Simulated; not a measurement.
# subAg2Se4SnZnsg82n8: the cell at several levels of theory, part 4 of 4

Plane waves. Earlier steps stand in the parts before.

## 5. Relaxation with LDA

The cell of step 2 is the starting point.

The input, input.yaml:

```yaml
crystal:
  lattice:
    - [-3.0538520964, 3.0538520964, 5.83506743]
    - [3.0538520964, -3.0538520964, 5.83506743]
    - [3.0538520964, 3.0538520964, -5.83506743]
  atoms:
    - { symbol: Zn, position: [0.75, 0.25, 0.5] }
    - { symbol: Ag, position: [0.25, 0.75, 0.5] }
    - { symbol: Ag, position: [0.0, 0.0, 0.0] }
    - { symbol: Sn, position: [0.5, 0.5, 0.0] }
    - { symbol: Se, position: [0.6271463506, 0.6035865761, 0.4899165035] }
    - { symbol: Se, position: [0.1136700726, 0.1372298471, 0.5100834965] }
    - { symbol: Se, position: [0.8627701529, 0.3728536494, -0.0235597745] }
    - { symbol: Se, position: [0.3964134239, 0.8863299274, 1.0235597745] }
kpoints:
  mp_grid: { grid: [6, 6, 6] }
hamiltonian:
  xc: lda
scf:
  occupations: { method: fermi_dirac, width: 0.02 }
relax:
  f_tol: 0.005
  cell: {}
```

Run with:

```bash
> dft run input.yaml --threads 8 --pin off --max-ram 20275MiB --backend cpu --events-out ev --progress --plain --runs-dir out
```

The log of the run:

```text
Warning: RAYON_NUM_THREADS=8 ignored (pool sized by the plan → 8); use --threads N
Engine: dft, x86_64-unknown-linux-gnu
Pseudopotentials: kind: paw
Pseudopotential: Zn, paw, valence charge 12, recommended cutoff 420 eV (normal), Zn.paw
Pseudopotential: Ag, paw, valence charge 19, recommended cutoff 420 eV (normal), Ag.paw
Pseudopotential: Sn, paw, valence charge 14, recommended cutoff 420 eV (normal), Sn.paw
Pseudopotential: Se, paw, valence charge 16, recommended cutoff 420 eV (normal), Se.paw
Functional definition: SPW92
  exchange = slater_x
  correlation = pw_c
Crystal: 8 atoms, lattice volume = 217.672 Å³
Basis set: ecut = 420 eV, 4275 PW (Γ)
Bands: 77, of which v1, the nominal top of the filled ones, is band 64 counted from 1 (63 counted from 0)
Symmetry: 4 space group operations
Space group: I-4 (ITA 82), of the structure as read, at distance tolerance 6.0e-5 Å
k-points: 36 of 216 (time reversal used)
Non-local potential: Zn, projectors of the file, l = 0: 2, l = 1: 2, l = 2: 3, l = 3: 1
Non-local potential: Ag, projectors of the file, l = 0: 3, l = 1: 2, l = 2: 2, l = 3: 1
Non-local potential: Sn, projectors of the file, l = 0: 2, l = 1: 2, l = 2: 2, l = 3: 2
Non-local potential: Se, projectors of the file, l = 0: 2, l = 1: 2, l = 2: 3, l = 3: 1
PAW form: soft (Blöchl's): semilocal exchange-correlation on the pseudo side does not see the compensation charge
PAW frozen core: Zn, regenerated for the run's functional, and the local potential with it (the file was generated under x = pbe(κ = 0.804, μ = 0.2195149727645171), c = pbe(β = 0.06672455060314922))
PAW frozen core: Ag, regenerated for the run's functional, and the local potential with it (the file was generated under x = pbe(κ = 0.804, μ = 0.2195149727645171), c = pbe(β = 0.06672455060314922))
PAW frozen core: Sn, regenerated for the run's functional, and the local potential with it (the file was generated under x = pbe(κ = 0.804, μ = 0.2195149727645171), c = pbe(β = 0.06672455060314922))
PAW frozen core: Se, regenerated for the run's functional, and the local potential with it (the file was generated under x = pbe(κ = 0.804, μ = 0.2195149727645171), c = pbe(β = 0.06672455060314922))
PAW one-centre angular grid: Zn, 590 points (default); XC on 64 Gauss nodes
PAW one-centre angular grid: Ag, 590 points (default); XC on 64 Gauss nodes
PAW one-centre angular grid: Sn, 590 points (default); XC on 64 Gauss nodes
PAW one-centre angular grid: Se, 590 points (default); XC on 64 Gauss nodes
Initial density: superposition of atomic densities (neutral atoms: chi_scale 0, normalization atom), corrected by the library's trained network
Initial wavefunctions: pseudopotential atomic-orbital guess
Functional: x = slater, c = lda
SCF iter   1: F=—  HF=-45577.200562 eV  |F-HF|=—  |Δ(HF+E_count)|=         —  Δρ=7.07e-3  dr2=9.05e-2  ethr=1.77e-3  ⟨swp⟩=6.0  Hψ=9994  notcnv=0  defer=12
preconditioner: auto → Resta (q_TF=auto, 2.497 Å⁻¹)  ε∞=4.3  [insulator: Δε(μ)=0.109 eV  Ē_g=11.773 eV  σ=0.020 eV  W_gap=0.81  n_scr=60 (ndim 8)  ℏωp=21.4 eV  f_vac=0.165  D(μ)=0.14/eV (n_scr^D=0)  ε∞_Penn≈4.3]
SCF iter   2: F=—  HF=-45577.178298 eV  |F-HF|=—  |Δ(HF+E_count)|=   2.23e-2  Δρ=2.82e-3  dr2=1.03e-2  ethr=7.07e-5  ⟨swp⟩=2.1  Hψ=5640  notcnv=0  defer=250
SCF iter   3: F=—  HF=-45577.176333 eV  |F-HF|=—  |Δ(HF+E_count)|=   1.97e-3  Δρ=1.42e-3  dr2=2.90e-3  ethr=8.05e-6  ⟨swp⟩=2.6  Hψ=4485  notcnv=0  defer=250
SCF iter   4: F=—  HF=-45577.175944 eV  |F-HF|=—  |Δ(HF+E_count)|=   3.90e-4  Δρ=3.70e-4  dr2=2.54e-4  ethr=2.26e-6  ⟨swp⟩=2.1  Hψ=3382  notcnv=0  defer=250
SCF iter   5: F=—  HF=-45577.175860 eV  |F-HF|=—  |Δ(HF+E_count)|=   8.38e-5  Δρ=1.68e-4  dr2=6.68e-5  ethr=1.99e-7  ⟨swp⟩=2.0  Hψ=3494  notcnv=0  defer=250
SCF iter   6: F=—  HF=-45577.175836 eV  |F-HF|=—  |Δ(HF+E_count)|=   2.37e-5  Δρ=6.05e-5  dr2=1.01e-5  ethr=5.22e-8  ⟨swp⟩=2.0  Hψ=3491  notcnv=0  defer=250
SCF iter   7: F=—  HF=-45577.175839 eV  |F-HF|=—  |Δ(HF+E_count)|=   3.06e-6  Δρ=1.81e-5  dr2=1.20e-6  ethr=7.90e-9  ⟨swp⟩=2.0  Hψ=4427  notcnv=0  defer=250
SCF iter   8: F=-45577.175840 eV  HF=-45577.175840 eV  |F-HF|=2.38e-8  |Δ(HF+E_count)|=   3.93e-7  Δρ=6.01e-6  dr2=9.49e-8  ethr=7.81e-11  ⟨swp⟩=3.0  Hψ=10944  notcnv=0
SCF 1 converged in 8 iterations: F = -45577.175840 eV  dr2 = 9.49e-8
relax step   1: F+E_penalty+E_count = -45577.17583965 eV  Δ(F+E_penalty+E_count) = +0.000e0 eV  max|allowed force component| = 1.023e-1 eV/Å  Δτ_max = 0.0000 Å  P = -4.721 GPa  Ω = 217.672 Å³  (8 SCF iters, dr2 threshold 1.00e-7 eV, accepted)
Crystal: 8 atoms, lattice volume = 192.208 Å³
Basis set: ecut = 420 eV, 3747 PW (Γ)
Initial density: handed on by an earlier stage of this run
Initial wavefunctions: those handed on with the density
iter 1 solved again at ethr=6.80e-5 eV; its pass at ethr=3.10e-3 eV (dr2=8.70e-2 eV) is discarded
SCF iter   1: F=—  HF=-45577.472462 eV  |F-HF|=—  |Δ(HF+E_count)|=         —  Δρ=6.67e-3  dr2=9.25e-2  ethr=6.80e-5  ⟨swp⟩=2.8  Hψ=12484  notcnv=0
preconditioner: auto → Resta (q_TF=auto, 2.550 Å⁻¹)  ε∞=4.4  [insulator: Δε(μ)=0.148 eV  Ē_g=12.416 eV  σ=0.020 eV  W_gap=0.92  n_scr=60 (ndim 8)  ℏωp=22.7 eV  f_vac=0.105  D(μ)=0.06/eV (n_scr^D=0)  ε∞_Penn≈4.4]
SCF iter   2: F=—  HF=-45577.450177 eV  |F-HF|=—  |Δ(HF+E_count)|=   2.23e-2  Δρ=3.03e-3  dr2=1.23e-2  ethr=6.80e-5  ⟨swp⟩=2.8  Hψ=4031  notcnv=0
SCF iter   3: F=—  HF=-45577.447118 eV  |F-HF|=—  |Δ(HF+E_count)|=   3.06e-3  Δρ=1.35e-3  dr2=3.52e-3  ethr=9.60e-6  ⟨swp⟩=2.0  Hψ=4373  notcnv=0  defer=260
SCF iter   4: F=—  HF=-45577.446686 eV  |F-HF|=—  |Δ(HF+E_count)|=   4.32e-4  Δρ=7.26e-4  dr2=7.37e-4  ethr=2.75e-6  ⟨swp⟩=2.0  Hψ=3692  notcnv=0  defer=260
SCF iter   5: F=—  HF=-45577.446418 eV  |F-HF|=—  |Δ(HF+E_count)|=   2.68e-4  Δρ=2.11e-4  dr2=1.34e-4  ethr=5.76e-7  ⟨swp⟩=2.0  Hψ=3469  notcnv=0  defer=260
SCF iter   6: F=—  HF=-45577.446409 eV  |F-HF|=—  |Δ(HF+E_count)|=   8.47e-6  Δρ=6.38e-5  dr2=9.63e-6  ethr=1.05e-7  ⟨swp⟩=2.0  Hψ=3482  notcnv=0  defer=260
SCF iter   7: F=-45577.446413 eV  HF=-45577.446413 eV  |F-HF|=4.44e-7  |Δ(HF+E_count)|=   3.93e-6  Δρ=1.59e-5  dr2=5.97e-7  ethr=6.25e-10  ⟨swp⟩=3.0  Hψ=11280  notcnv=0
SCF 2 converged in 7 iterations: F = -45577.446413 eV  dr2 = 5.97e-7
relax step   2: F+E_penalty+E_count = -45577.44641262 eV  Δ(F+E_penalty+E_count) = -2.706e-1 eV  max|allowed force component| = 2.711e-1 eV/Å  Δτ_max = 0.0523 Å  P = +2.196 GPa  Ω = 192.208 Å³  energy of the carried Pulay correction = +5.018e-3 eV  (7 SCF iters, dr2 threshold 8.00e-7 eV, accepted)
Crystal: 8 atoms, lattice volume = 199.174 Å³
Basis set: ecut = 420 eV, 3883 PW (Γ)
iter 1 solved again at ethr=1.47e-5 eV; its pass at ethr=3.10e-3 eV (dr2=1.88e-2 eV) is discarded
SCF iter   1: F=—  HF=-45577.514206 eV  |F-HF|=—  |Δ(HF+E_count)|=         —  Δρ=3.21e-3  dr2=1.93e-2  ethr=1.47e-5  ⟨swp⟩=3.1  Hψ=12035  notcnv=0
preconditioner: auto → Resta (q_TF=auto, 2.534 Å⁻¹)  ε∞=4.3  [insulator: Δε(μ)=0.134 eV  Ē_g=12.232 eV  σ=0.020 eV  W_gap=0.89  n_scr=60 (ndim 8)  ℏωp=22.3 eV  f_vac=0.132  D(μ)=0.09/eV (n_scr^D=0)  ε∞_Penn≈4.3]
SCF iter   2: F=—  HF=-45577.509032 eV  |F-HF|=—  |Δ(HF+E_count)|=   5.17e-3  Δρ=1.40e-3  dr2=2.43e-3  ethr=1.47e-5  ⟨swp⟩=2.1  Hψ=4178  notcnv=0
SCF iter   3: F=—  HF=-45577.508396 eV  |F-HF|=—  |Δ(HF+E_count)|=   6.36e-4  Δρ=5.78e-4  dr2=5.36e-4  ethr=1.90e-6  ⟨swp⟩=3.0  Hψ=5472  notcnv=0
SCF iter   4: F=—  HF=-45577.508301 eV  |F-HF|=—  |Δ(HF+E_count)|=   9.48e-5  Δρ=2.54e-4  dr2=1.06e-4  ethr=4.19e-7  ⟨swp⟩=2.0  Hψ=4066  notcnv=0
SCF iter   5: F=—  HF=-45577.508294 eV  |F-HF|=—  |Δ(HF+E_count)|=   6.50e-6  Δρ=1.00e-4  dr2=2.52e-5  ethr=8.31e-8  ⟨swp⟩=2.0  Hψ=3739  notcnv=0
SCF iter   6: F=—  HF=-45577.508293 eV  |F-HF|=—  |Δ(HF+E_count)|=   1.02e-6  Δρ=2.47e-5  dr2=1.81e-6  ethr=1.97e-8  ⟨swp⟩=2.0  Hψ=3743  notcnv=0
SCF iter   7: F=-45577.508294 eV  HF=-45577.508294 eV  |F-HF|=4.60e-8  |Δ(HF+E_count)|=   6.31e-7  Δρ=6.51e-6  dr2=1.08e-7  ethr=6.25e-10  ⟨swp⟩=4.0  Hψ=9224  notcnv=0
SCF 3 converged in 7 iterations: F = -45577.508294 eV  dr2 = 1.08e-7
relax step   3: F+E_penalty+E_count = -45577.50829406 eV  Δ(F+E_penalty+E_count) = -6.188e-2 eV  max|allowed force component| = 2.182e-2 eV/Å  Δτ_max = 0.0385 Å  P = -0.399 GPa  Ω = 199.174 Å³  energy of the carried Pulay correction = +3.584e-3 eV  (7 SCF iters, dr2 threshold 8.00e-7 eV, accepted)
Crystal: 8 atoms, lattice volume = 197.979 Å³
Basis set: ecut = 420 eV, 3835 PW (Γ)
iter 1 solved again at ethr=1.96e-7 eV; its pass at ethr=3.10e-3 eV (dr2=2.51e-4 eV) is discarded
SCF iter   1: F=—  HF=-45577.510543 eV  |F-HF|=—  |Δ(HF+E_count)|=         —  Δρ=4.16e-4  dr2=3.74e-4  ethr=1.96e-7  ⟨swp⟩=2.6  Hψ=11433  notcnv=0
preconditioner: auto → Resta (q_TF=auto, 2.537 Å⁻¹)  ε∞=4.3  [insulator: Δε(μ)=0.134 eV  Ē_g=12.261 eV  σ=0.020 eV  W_gap=0.89  n_scr=60 (ndim 8)  ℏωp=22.4 eV  f_vac=0.126  D(μ)=0.09/eV (n_scr^D=0)  ε∞_Penn≈4.3]
SCF iter   2: F=—  HF=-45577.510451 eV  |F-HF|=—  |Δ(HF+E_count)|=   9.16e-5  Δρ=1.83e-4  dr2=4.39e-5  ethr=1.96e-7  ⟨swp⟩=2.0  Hψ=5004  notcnv=0
SCF iter   3: F=—  HF=-45577.510440 eV  |F-HF|=—  |Δ(HF+E_count)|=   1.12e-5  Δρ=7.75e-5  dr2=1.13e-5  ethr=3.43e-8  ⟨swp⟩=2.0  Hψ=4998  notcnv=0
SCF iter   4: F=—  HF=-45577.510439 eV  |F-HF|=—  |Δ(HF+E_count)|=   1.26e-6  Δρ=3.26e-5  dr2=1.78e-6  ethr=8.80e-9  ⟨swp⟩=2.0  Hψ=3744  notcnv=0
SCF iter   5: F=—  HF=-45577.510438 eV  |F-HF|=—  |Δ(HF+E_count)|=   2.66e-7  Δρ=1.54e-5  dr2=5.04e-7  ethr=3.52e-10  ⟨swp⟩=5.0  Hψ=8853  notcnv=0
SCF iter   6: F=-45577.510438 eV  HF=-45577.510438 eV  |F-HF|=9.09e-10  |Δ(HF+E_count)|=   1.32e-7  Δρ=4.11e-6  dr2=4.75e-8  ethr=3.52e-10  ⟨swp⟩=4.0  Hψ=7895  notcnv=0
SCF 4 converged in 6 iterations: F = -45577.510438 eV  dr2 = 4.75e-8
relax step   4: F+E_penalty+E_count = -45577.51043822 eV  Δ(F+E_penalty+E_count) = -2.144e-3 eV  max|allowed force component| = 4.046e-3 eV/Å  Δτ_max = 0.0038 Å  P = -0.024 GPa  Ω = 197.979 Å³  energy of the carried Pulay correction = +3.827e-3 eV  (6 SCF iters, dr2 threshold 4.51e-7 eV, accepted)
Initial wavefunctions: pseudopotential atomic-orbital guess (no wavefunctions were taken with the density)
iter 1 solved again at ethr=9.99e-8 eV; its pass at ethr=3.10e-3 eV (dr2=1.28e-4 eV) is discarded
SCF iter   1: F=—  HF=-45577.506651 eV  |F-HF|=—  |Δ(HF+E_count)|=         —  Δρ=1.04e-4  dr2=3.31e-6  ethr=9.99e-8  ⟨swp⟩=3.8  Hψ=17520  notcnv=0
SCF iter   2: F=—  HF=-45577.506680 eV  |F-HF|=—  |Δ(HF+E_count)|=   2.91e-5  Δρ=6.97e-5  dr2=3.22e-6  ethr=2.59e-9  ⟨swp⟩=2.0  Hψ=5076  notcnv=0
SCF iter   3: F=—  HF=-45577.506680 eV  |F-HF|=—  |Δ(HF+E_count)|=   2.19e-7  Δρ=2.15e-5  dr2=1.93e-7  ethr=2.52e-9  ⟨swp⟩=2.0  Hψ=3310  notcnv=0
SCF iter   4: F=—  HF=-45577.506680 eV  |F-HF|=—  |Δ(HF+E_count)|=   1.81e-7  Δρ=8.43e-6  dr2=7.82e-8  ethr=1.51e-10  ⟨swp⟩=3.0  Hψ=3975  notcnv=0
SCF iter   5: F=—  HF=-45577.506680 eV  |F-HF|=—  |Δ(HF+E_count)|=   2.84e-8  Δρ=1.85e-6  dr2=2.71e-9  ethr=6.11e-11  ⟨swp⟩=2.0  Hψ=3723  notcnv=0
SCF iter   6: F=—  HF=-45577.506680 eV  |F-HF|=—  |Δ(HF+E_count)|=   3.25e-9  Δρ=8.68e-7  dr2=9.32e-10  ethr=2.12e-12  ⟨swp⟩=2.2  Hψ=4073  notcnv=0
SCF iter   7: F=—  HF=-45577.506680 eV  |F-HF|=—  |Δ(HF+E_count)|=  1.38e-10  Δρ=2.95e-7  dr2=1.57e-10  ethr=1.00e-12  ⟨swp⟩=2.0  Hψ=5004  notcnv=0
SCF iter   8: F=-45577.506680 eV  HF=-45577.506680 eV  |F-HF|=1.46e-11  |Δ(HF+E_count)|=  1.46e-11  Δρ=6.34e-8  dr2=1.08e-11  ethr=1.00e-12  ⟨swp⟩=4.1  Hψ=9598  notcnv=0
SCF 5 converged in 8 iterations: F = -45577.506680 eV  dr2 = 1.08e-11
relax step   5: F+E_penalty+E_count = -45577.50668028 eV  Δ(F+E_penalty+E_count) = +3.758e-3 eV  max|allowed force component| = 4.452e-3 eV/Å  Δτ_max = 0.0000 Å  P = -0.026 GPa  Ω = 197.979 Å³  stress off target by 4.18e-2 GPa  SCF on the basis re-selected at this cell (its energy is not comparable with the rows above)  (8 SCF iters)
basis re-selected at this cell: Δ(F+E_penalty+E_count) = +3.758e-3 eV, ΔP = -0.002 GPa vs the last step (what re-selecting the basis moved, of the pressure what is left beyond the Pulay correction that the steps carried, after the strain that the cell walked since its last selection, with what the two solves' SCF thresholds leave and, on support functions, any second-order correction that the steps lacked; it is no measure of the basis error at this ecutwfc). The dense FFT grid was sized anew with the basis: this SCF ran on 48×48×48 points, the steps before it on 50×50×50, so part of this shift can come from that change (see relax.cell in the input reference). This SCF's stress stands 4.18e-2 GPa from its target on what of the cell is left free (relax.cell.stress_tol is 5.00e-2 GPa) and its largest allowed force component is 4.45e-3 eV/Å (relax.f_tol is 5.00e-3 eV/Å): within both
SCF converged after 8 iterations
Free energy (F): -45577.506680 eV
Harris-Foulkes:  -45577.506680 eV  (|F-HF|=1.46e-11)
Internal energy: -45577.506520 eV  (E = F + TS)
E sigma→0 (E₀):  -45577.506600 eV
Entropy (-TS):   -0.000160 eV (-0.020 meV/atom)
Fermi energy:    8.326139 eV
--- Per-component energies (eV) ---
  E_band       = -2409.062379
  E_kinetic    = 1854.653535
  E_local      = -19411.762385  (includes V_loc(G=0)·N_el)
  E_nonlocal   = -1590.326756
  E_hartree    = 9243.412799
  E_xc         = -1295.044713
  E_vxc        = -1014.026570  (∫ρ·V_xc dr)
  E_paw        = -20605.427266  (= ΣΔE_a)
  E_vpaw       = -734.423583  (= ΣTr[D̂ρ^β])
  E_aug_tail   = -0.002156  (compensation charges beyond the density's cutoff)
  E_ewald      = -13785.310682
  E_core_change = 12.301104  (= ΣΔE_core)
  E_smearing   = -0.000160  (= −TS)
  E_closure    = -0.000000  (closes the sum)
  Σ components = -45577.506680   (vs F -45577.506680, Δ=0.00e0)
--- Forces (eV/Å), atoms counted from 1 ---
  atom   1  Zn    -0.00000000     0.00000000     0.00000000
  atom   2  Ag    -0.00000000     0.00000000     0.00000000
  atom   3  Ag    -0.00000000    -0.00000000     0.00000000
  atom   4  Sn    -0.00000000    -0.00000000     0.00000000
  atom   5  Se     0.00445175     0.00041593     0.00401590
  atom   6  Se    -0.00445175    -0.00041593     0.00401590
  atom   7  Se    -0.00041593     0.00445175    -0.00401590
  atom   8  Se     0.00041593    -0.00445175    -0.00401590
  max |Σ_I F_I| component: 2.47e-17 eV/Å
--- Stress (GPa, compression-positive) ---
       -0.041768       0.000000      -0.000000
       -0.000000      -0.041768      -0.000000
       -0.000000      -0.000000       0.005534
  P = ⅓ Tr σ = -0.0260 GPa (-0.260 kbar)
--- Relaxed structure (4 steps of the walk, 4 accepted, 1 SCFs on fresh bases) ---
  F+E_penalty+E_count = -45577.50668028 eV   max|allowed force component| = 4.452e-3 eV/Å   (the final SCF, on the basis selected at the relaxed cell)
  cell:  # Å, volume = 197.9792 Å³
    - [-2.952074892649175, 2.952074892649175, 5.679430388023693]
    - [2.952074892649175, -2.952074892649175, 5.679430388023693]
    - [2.952074892649175, 2.952074892649175, -5.679430388023693]
  atoms:
    - { symbol: Zn, position: [0.75, 0.25, 0.5] }
    - { symbol: Ag, position: [0.25, 0.75, 0.5] }
    - { symbol: Ag, position: [1.7353243833779222e-19, -3.060850546039392e-20, 2.218923302154115e-19] }
    - { symbol: Sn, position: [0.5, 0.5, 2.218923302154174e-19] }
    - { symbol: Se, position: [0.628742320972114, 0.6076819436765609, 0.4977407555241289] }
    - { symbol: Se, position: [0.10994118815243203, 0.1310015654479851, 0.502259244475871] }
    - { symbol: Se, position: [0.8689984345520151, 0.3712576790278861, -0.021060377295553018] }
    - { symbol: Se, position: [0.392318056323439, 0.8900588118475679, 1.0210603772955529] }
```

Wall time 21 s (8 threads of Intel Xeon Platinum 8488C (Sapphire Rapids), shared host); peak memory 1.2 GiB.

The steps:

| step | energy change (meV/atom) | largest force (eV/Å) | pressure (GPa) | volume (Å³/atom) |
| --- | --- | --- | --- | --- |
| 1 | 0.0 | 0.1023 | -4.72 | 27.209 |
| 2 | -33.8 | 0.2711 | 2.20 | 24.026 |
| 3 | -41.6 | 0.0218 | -0.40 | 24.897 |
| 4 | -41.8 | 0.0040 | -0.02 | 24.747 |
| 5 | -41.4 | 0.0045 | -0.03 | 24.747 |

Step 5 solves the same cell on a plane-wave basis chosen anew, so the energy can jump there without a move.

The table lists every geometry solved, with passes on a fresh basis, whose energies don't compare exactly with the rows above.

|  | before | after | change |
| --- | --- | --- | --- |
| a (Å) | 6.108 | 5.904 | -3.33 % |
| c (Å) | 11.670 | 11.359 | -2.67 % |
| volume (Å³/atom) | 27.209 | 24.747 | -9.05 % |
| shortest distance (Å) | 2.492 | 2.416 | -3.06 % |
| space group | I-4 | I-4 | same |

## 6. All levels compared

What follows sums up all 4 parts.

```
 level  a (Å)   c (Å)  volume (Å³/atom)  space group  SCF geometries
   PBE  6.108  11.670            27.209          I-4               6
r2SCAN  6.072  11.444            26.367          I-4               6
PBEsol  5.981  11.463            25.628          I-4               5
   LDA  5.904  11.359            24.747          I-4               5
```

The first relaxation changed the volume by +7.8 % from the start. The volume runs from LDA (least) to PBE (most), a spread of 9.9 %, or 3.2 % in length if all axes shared it alike.
